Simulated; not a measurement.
# HoAs: the cost of one run

Computed with an electronic-structure code (DFT PBE, scalar-relativistic, plane waves, PAW, unless a step's input says otherwise).

### 1 The structure to begin with

Symmetry: F-43m, No. 216, cubic system. The conventional cell has a = 6.363 Å, b = 6.363 Å, c = 6.363 Å, α = 90.00°, β = 90.00°, γ = 90.00°. Ho (site symmetry -43m) is surrounded by 4 As at 2.76 Å. As (site symmetry -43m) has 4 Ho at 2.76 Å in its first shell of neighbours.

As a file:

```
Ho As
1.0
     0.00000    3.18136    3.18136
     3.18136    0.00000    3.18136
     3.18136    3.18136    0.00000
Ho As
1 1
Direct
  0.00000 0.00000 0.00000
  0.25000 0.25000 0.25000
```

Starting moments: Ho 4.00 μB.

### 2 The first run

input.yaml reads:

```yaml
crystal:
  lattice:
    - [0.0, 3.1813616413, 3.1813616413]
    - [3.1813616413, 0.0, 3.1813616413]
    - [3.1813616413, 3.1813616413, 0.0]
  atoms:
    - { symbol: Ho, position: [0.0, 0.0, 0.0], spin: 4.0 }
    - { symbol: As, position: [0.25, 0.25, 0.25] }
basis:
  ecutwfc: 420
  ecutrho_ratio: 4
kpoints:
  mp_grid: { grid: [10, 10, 10] }
hamiltonian:
  xc: pbe
scf:
  occupations: { method: gaussian, width: 0.05 }
output:
  forces: true
  stress: true
  eigenvalues: true
  populations: true
magnetization:
  spin_polarized: true
```

On the command line:

```bash
$ dft run input.yaml --threads 2 --pin off --max-ram 2662MiB --backend cpu --events-out ev --progress --plain --runs-dir out
```

Q: Estimate wall time and peak memory on 2 threads of Arm Neoverse V2, shared host.

About 96 s, with a peak of 0.68 GiB.
